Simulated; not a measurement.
# SbAs2: what a guessed cell relaxes into, part 2 of 2

The task: take a trial cell of SbAs2 to zero force and stress.

DFT PBE, scalar-relativistic, plane waves, PAW.

**4. Relaxation on the finer mesh**

The end of the coarse run is made exact in the group found at a tolerance of 0.06 Å and reduced to its primitive cell.

input.yaml

```yaml
crystal:
  lattice:
    - [0.0, 6.0889967712, 6.0889967712]
    - [6.0889967712, 0.0, 6.0889967712]
    - [6.0889967712, 6.0889967712, 0.0]
  atoms:
    - { symbol: Sb, position: [0.5, 0.5, 0.5] }
    - { symbol: Sb, position: [0.75, 0.75, 0.75] }
    - { symbol: As, position: [0.625, 0.625, 0.625] }
    - { symbol: As, position: [0.625, 0.625, 0.125] }
    - { symbol: As, position: [0.625, 0.125, 0.625] }
    - { symbol: As, position: [0.125, 0.625, 0.625] }
basis:
  ecutwfc: 420
kpoints:
  mp_grid: { grid: [6, 6, 6] }
hamiltonian:
  xc: pbe
scf:
  occupations: { method: gaussian, width: 0.1 }
output:
  forces: true
  stress: true
  eigenvalues: true
relax:
  adjacent_minimum: "off"
  f_tol: 0.01
  max_steps: 80
  cell: { stress_tol: 0.05 }
```

On the command line:

```console
$ dft run input.yaml --threads 1 --pin off --max-ram 2048MiB --backend cpu --events-out ev --progress --plain --runs-dir out
```

What it wrote (excerpt; [...] marks lines left out):

```text
Warning: RAYON_NUM_THREADS=1 ignored (pool sized by the plan → 1); use --threads N
[...]
Pseudopotentials: kind: paw
Pseudopotential: Sb, paw, valence charge 15, recommended cutoff 420 eV (normal), Sb.paw
Pseudopotential: As, paw, valence charge 15, recommended cutoff 420 eV (normal), As.paw
Functional definition: PBE
[...]
Crystal: 6 atoms, lattice volume = 451.510 Å³
Basis set: ecut = 420 eV, 8801 PW (Γ), exchange–correlation on 120×120×120 points (8 copies of the dense FFT grid, shifted against one another)
Bands: 54, of which v1, the nominal top of the filled ones, is band 45 counted from 1 (44 counted from 0)
Symmetry: 48 space group operations
Space group: Fd-3m (ITA 227), of the structure as read, at distance tolerance 7.7e-5 Å
k-points: 16 of 216
[...]
SCF iter   1: F=—  HF=-32386.266656 eV  |F-HF|=—  |Δ(HF+E_count)|=         —  Δρ=2.39e-3  dr2=3.64e-2  ethr=1.77e-3  ⟨swp⟩=8.0  Hψ=3445  notcnv=0
[...]
--- Stress (GPa, compression-positive) ---
       -0.048579      -0.000000       0.000000
       -0.000000      -0.048579      -0.000000
       -0.000000      -0.000000      -0.048579
  P = ⅓ Tr σ = -0.0486 GPa (-0.486 kbar)
--- Band table (eV; the first three rows and the last of 16) ---
[...]
--- Relaxed structure (1 steps of the walk, 1 accepted, 1 SCFs on fresh bases) ---
  F+E_penalty+E_count = -32386.26697149 eV   max|allowed force component| = 1.696e-17 eV/Å   (the final SCF, on the basis selected at the relaxed cell)
  cell:  # Å, volume = 451.5098 Å³
    - [0.0, 6.0889967712, 6.0889967712]
    - [6.0889967712, 0.0, 6.0889967712]
    - [6.0889967712, 6.0889967712, 0.0]
  atoms:
    - { symbol: Sb, position: [0.5, 0.5, 0.5] }
    - { symbol: Sb, position: [0.75, 0.75, 0.75] }
    - { symbol: As, position: [0.6250000000000001, 0.6250000000000001, 0.6250000000000001] }
    - { symbol: As, position: [0.6250000000000001, 0.6250000000000001, 0.125] }
    - { symbol: As, position: [0.6250000000000001, 0.125, 0.6250000000000002] }
    - { symbol: As, position: [0.125, 0.6250000000000001, 0.6250000000000002] }
```

Run time: 60 s. Hardware: 1 thread of Arm Neoverse V1, shared host; peak memory 0.77 GiB.

Relaxation path:

| step | E - E(step 1) (eV/cell) | largest force component (eV/Å) | pressure (GPa) | volume (Å³) |
| --- | --- | --- | --- | --- |
| 1 | 0.0000 | 0.0000 | -0.05 | 451.51 |
| 2 | 0.0000 | 0.0000 | -0.05 | 451.51 |

Step 1 is the start. Step 2 repeats the geometry before it on a plane-wave basis chosen anew for that cell, so its energy need not be comparable with the rows above.

Lengths and angles in the start's conventional setting:

|  | before | after | change |
| --- | --- | --- | --- |
| a (Å) | 12.178 | 12.178 | 0.0 % |
| b (Å) | 12.178 | 12.178 | 0.0 % |
| c (Å) | 12.178 | 12.178 | 0.0 % |
| volume (Å³/atom) | 75.25 | 75.25 | 0.0 % |
| shortest distance (Å) | 2.637 | 2.637 | 0.0 % |
| space group (0.01 Å) | Fd-3m | Fd-3m | same |

Forces and stress were held to the start's 48 operations: a distortion of lower symmetry was not tested.

**5. Changing settings: pseudopotentials.kind nc, pseudopotentials.accuracy standard, ecutwfc left out**

input.yaml: that of step 4 with these lines changed.

```diff
@@ -12,4 +12,2 @@
     - { symbol: As, position: [0.125, 0.625, 0.625] }
-basis:
-  ecutwfc: 420
 kpoints:
@@ -18,2 +16,3 @@
   xc: pbe
+  pseudopotentials: { kind: nc, accuracy: standard }
 scf:
@@ -22,8 +21,3 @@
   forces: true
+  eigenvalues: true
   stress: true
-  eigenvalues: true
-relax:
-  adjacent_minimum: "off"
-  f_tol: 0.01
-  max_steps: 80
-  cell: { stress_tol: 0.05 }
```

On the command line:

```console
$ dft run input.yaml --threads 1 --pin off --max-ram 2048MiB --backend cpu --events-out ev --progress --plain --runs-dir out
```

What it wrote (excerpt; [...] marks lines left out):

```text
Warning: RAYON_NUM_THREADS=1 ignored (pool sized by the plan → 1); use --threads N
[...]
Pseudopotentials: kind: nc
Pseudopotential: Sb, nc, valence charge 15, recommended cutoff 1088.45545 eV (normal), Sb.nc.paw (PseudoDojo's, or run here from an input of PseudoDojo's; its table is named by hamiltonian.pseudopotentials.accuracy)
Pseudopotential: As, nc, valence charge 15, recommended cutoff 1142.878222 eV (normal), As.nc.paw (PseudoDojo's, or run here from an input of PseudoDojo's; its table is named by hamiltonian.pseudopotentials.accuracy)
Functional definition: PBE
[...]
Crystal: 6 atoms, lattice volume = 451.510 Å³
Basis set: ecut = 1142.878222 eV, 39597 PW (Γ), exchange–correlation on 192×192×192 points (8 copies of the dense FFT grid, shifted against one another)
Bands: 54, of which v1, the nominal top of the filled ones, is band 45 counted from 1 (44 counted from 0)
Symmetry: 48 space group operations
[...]
SCF iter   7: F=-16486.463264 eV  HF=-16486.463264 eV  |F-HF|=2.55e-10  |Δ(HF+E_count)|=   7.43e-9  Δρ=8.40e-7  dr2=1.70e-9  ethr=1.11e-10  ⟨swp⟩=11.4  Hψ=3705  notcnv=0
[...]
SCF converged after 7 iterations
Free energy (F): -16486.463264 eV
[...]
E sigma→0 (E₀):  -16486.430066 eV
Entropy (-TS):   -0.066396 eV (-11.066 meV/atom)
Fermi energy:    -0.366591 eV
[...]
--- Forces (eV/Å), atoms counted from 1 ---
  atom   1  Sb     0.00000000    -0.00000000     0.00000000
  atom   2  Sb    -0.00000000     0.00000000    -0.00000000
  atom   3  As     0.00000000    -0.00000000     0.00000000
  atom   4  As     0.00000000    -0.00000000    -0.00000000
  atom   5  As     0.00000000    -0.00000000    -0.00000000
  atom   6  As     0.00000000    -0.00000000     0.00000000
[...]
--- Stress (GPa, compression-positive) ---
       -0.042922      -0.000000       0.000000
       -0.000000      -0.042922       0.000000
       -0.000000       0.000000      -0.042922
  P = ⅓ Tr σ = -0.0429 GPa (-0.429 kbar)
--- Band table (eV; the first three rows and the last of 16) ---
[...]
```

It took 99 s on 1 thread of Arm Neoverse V1, shared host; peak memory 1.7 GiB.

| run | ending | energy change | pressure (GPa) | gap (eV) | force (eV/Å) | cycles | time |
| --- | --- | --- | --- | --- | --- | --- | --- |
| step 4 | converged | - | 0.0 | 0.00 | 0.00 | - | 60 s |
| variant | converged | not comparable | 0.0 | 0.00 | 0.00 | 7 | 99 s |

Total energies don't compare across a change of potentials; pressure, gap, moments and forces, where computed, barely move.

**6. Outcome**

This closing draws on all 2 parts. Changes of volume or cell count from the first structure of part 1.

```
                              quantity                                                                         value
symmetry at the end (tolerance 0.05 Å)                                                   space group Fd-3m (No. 227)
                     conventional cell  a = 12.178 Å, b = 12.178 Å, c = 12.178 Å, α = 90.00°, β = 90.00°, γ = 90.00°
                                volume                                                                 75.25 Å³/atom
              energy over the elements                                                                 +1.21 eV/atom
                       gap on the mesh                                                                  none (metal)
```

What this shows: The space group Fd-3m (No. 227) is kept, and the volume per atom grows by 148.5 % from the first guess. With a positive formation energy it can't be a ground state. No finished test with a distortion of lower symmetry is shown, so the end may be a saddle point. Spin-orbit coupling is left out for Sb.
